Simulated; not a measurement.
# Sr2AlO: from a guess to a relaxed structure

Aim: relax a trial structure of Sr2AlO and see where it ends.

Method: DFT PBE, scalar-relativistic, plane waves, PAW.

1 further run of the same task is left out (it didn't finish).

## (1) The starting structure

It takes space group P6/mmm (No. 191, hexagonal). Conventional cell: a = 3.529 Å, b = 3.529 Å, c = 8.601 Å, α = 90.00°, β = 90.00°, γ = 120.00°. Sr (site symmetry 6mm) is surrounded by 1 O at 1.88 Å. Around Al (site symmetry 6/mmm) lie 2 Sr at 2.42 Å. O (site symmetry 6/mmm) is surrounded by 2 Sr at 1.88 Å.

As a file:

```cif
data_structure
_symmetry_space_group_name_H-M 'P6/mmm'
_symmetry_Int_Tables_number 191
_cell_length_a 3.5287
_cell_length_b 3.5287
_cell_length_c 8.6010
_cell_angle_alpha 90.000
_cell_angle_beta 90.000
_cell_angle_gamma 120.000
_cell_volume 92.75
loop_
_atom_site_label
_atom_site_type_symbol
_atom_site_symmetry_multiplicity
_atom_site_Wyckoff_symbol
_atom_site_fract_x
_atom_site_fract_y
_atom_site_fract_z
_atom_site_occupancy
Sr1 Sr 2 e 0.00000 0.00000 0.71835 1
Al1 Al 1 a 0.00000 0.00000 0.00000 1
O1 O 1 b 0.00000 0.00000 0.50000 1
```

A structure generator made this guess: random cell by space group and Wyckoff sites (P6/mmm, No. 191). The dimensions are guesses.

## (2) Probe: one point on a coarse mesh

The input, input.yaml:

```yaml
crystal:
  lattice:
    - [3.52871077, 0.0, 0.0]
    - [-1.76435539, 3.05595317, 0.0]
    - [0.0, 0.0, 8.60100538]
  atoms:
    - { symbol: Sr, position: [0.0, 0.0, 0.71834835] }
    - { symbol: Sr, position: [0.0, 0.0, 0.28165165] }
    - { symbol: Al, position: [0.0, 0.0, 0.0] }
    - { symbol: O, position: [0.0, 0.0, 0.5] }
basis:
  ecutwfc: 420
kpoints:
  mp_grid: { grid: [6, 6, 2] }
hamiltonian:
  xc: pbe
scf:
  occupations: { method: gaussian, width: 0.1 }
  lower_state_search: "off"
output:
  forces: true
  stress: true
  eigenvalues: true
```

Started as:

```bash
$ dft run input.yaml --threads 1 --pin off --max-ram 2560MiB --backend cpu --events-out ev --progress --plain --runs-dir out
```

The program printed, cut to the lines that bear on the results:

```text
[...]
SCF converged after 8 iterations
Free energy (F): -8188.133858 eV
[...]
E sigma→0 (E₀):  -8188.124911 eV
Entropy (-TS):   -0.017894 eV (-4.473 meV/atom)
Fermi energy:    8.389355 eV
[...]
--- Forces (eV/Å), atoms counted from 1 ---
  atom   1  Sr    -0.00000000    -0.00000000     0.73408046
  atom   2  Sr     0.00000000     0.00000000    -0.73408046
  atom   3  Al    -0.00000000    -0.00000000     0.00000000
  atom   4  O      0.00000000    -0.00000000     0.00000000
[...]
--- Stress (GPa, compression-positive) ---
        5.855005       0.000000      -0.000000
        0.000000       5.855005       0.000000
       -0.000000       0.000000      65.115975
  P = ⅓ Tr σ = 25.6087 GPa (256.087 kbar)
--- Band table (eV; the first three rows and the last of 14) ---
  k-point 0: bands = ["-27.0810", "-27.0194", "-12.9895", "-10.1143", "-8.7053", "-8.7053", "-8.6523", "-8.6523", "-5.9822", "2.1086", "4.4468", "4.9068", "4.9068", "6.3696", "6.6785", "10.7660", "11.6611", "11.6611", "11.9660"]
[...]
```

Run time: 2 s. Hardware: 1 thread of Arm Neoverse V1, shared host; peak memory 0.31 GiB.

Read-out: pressure 25.6 GPa, largest force 0.73 eV/Å, gap on this mesh none (metal). A cheap, loose relaxation comes first.

## (3) Spin check on a coarse mesh

Changes to input.yaml since step 2:

```diff
@@ -9,3 +9,3 @@
     - { symbol: Al, position: [0.0, 0.0, 0.0] }
-    - { symbol: O, position: [0.0, 0.0, 0.5] }
+    - { symbol: O, position: [0.0, 0.0, 0.5], spin: 1.0 }
 basis:
@@ -23 +23,4 @@
   eigenvalues: true
+  populations: true
+magnetization:
+  spin_polarized: true
```

Started as:

```bash
$ dft run input.yaml --threads 1 --pin off --max-ram 2560MiB --backend cpu --events-out ev --progress --plain --runs-dir out
```

The program printed, cut to the lines that bear on the results:

```text
[...]
SCF converged after 23 iterations
Magnetization: -0.1690 μB (14.4155 up, 14.5845 down)
Absolute magnetization: 0.1736 μB (∫|ρ↑−ρ↓|, with the PAW one-centre terms)
Spin contamination: 0.0013 ħ² per cell (⟨S²⟩ above its minimum at these occupations)
[...]
  k-point 0 ↑: bands = ["-27.0719", "-27.0103", "-12.9848", "-10.1069", "-8.6936", "-8.6936", "-8.6405", "-8.6405", "-5.9771", "2.1152", "4.4505", "4.9094", "4.9094", "6.4375", "6.7535", "10.7910", "11.7020", "11.7020", "12.0094"]
[...]
--- Löwdin populations: 4 sites ---
  site symbol       q [e]    m [muB]
     0     Sr      8.4843    -0.0403
     1     Sr      8.4843    -0.0403
     2     Al      3.7915    -0.0285
     3      O      7.2926     0.0010
  spilling = 0.032669 (of n_electrons = 29.000000)
```

It took 11 s on 1 thread of Arm Neoverse V1, shared host; peak memory 0.33 GiB.

Per atom:

```csv
atom,moment in the atom's sphere (μB),Löwdin electrons
Sr1,-0.01,8.48
Sr2,-0.01,8.48
Al3,-0.01,3.79
O4,0.00,7.29
```

The Löwdin counts miss 0.95 of the 29 electrons, which the atomic orbitals do not span, so they are no charges.

The same cell is solved with trial moments on O. The largest site moment that stays is 0.01 μB and the cell's total 0.17 μB. The workflow keeps spin only above 0.25 μB on a site, so the next run goes without spin.

[end of part 1 of 3]
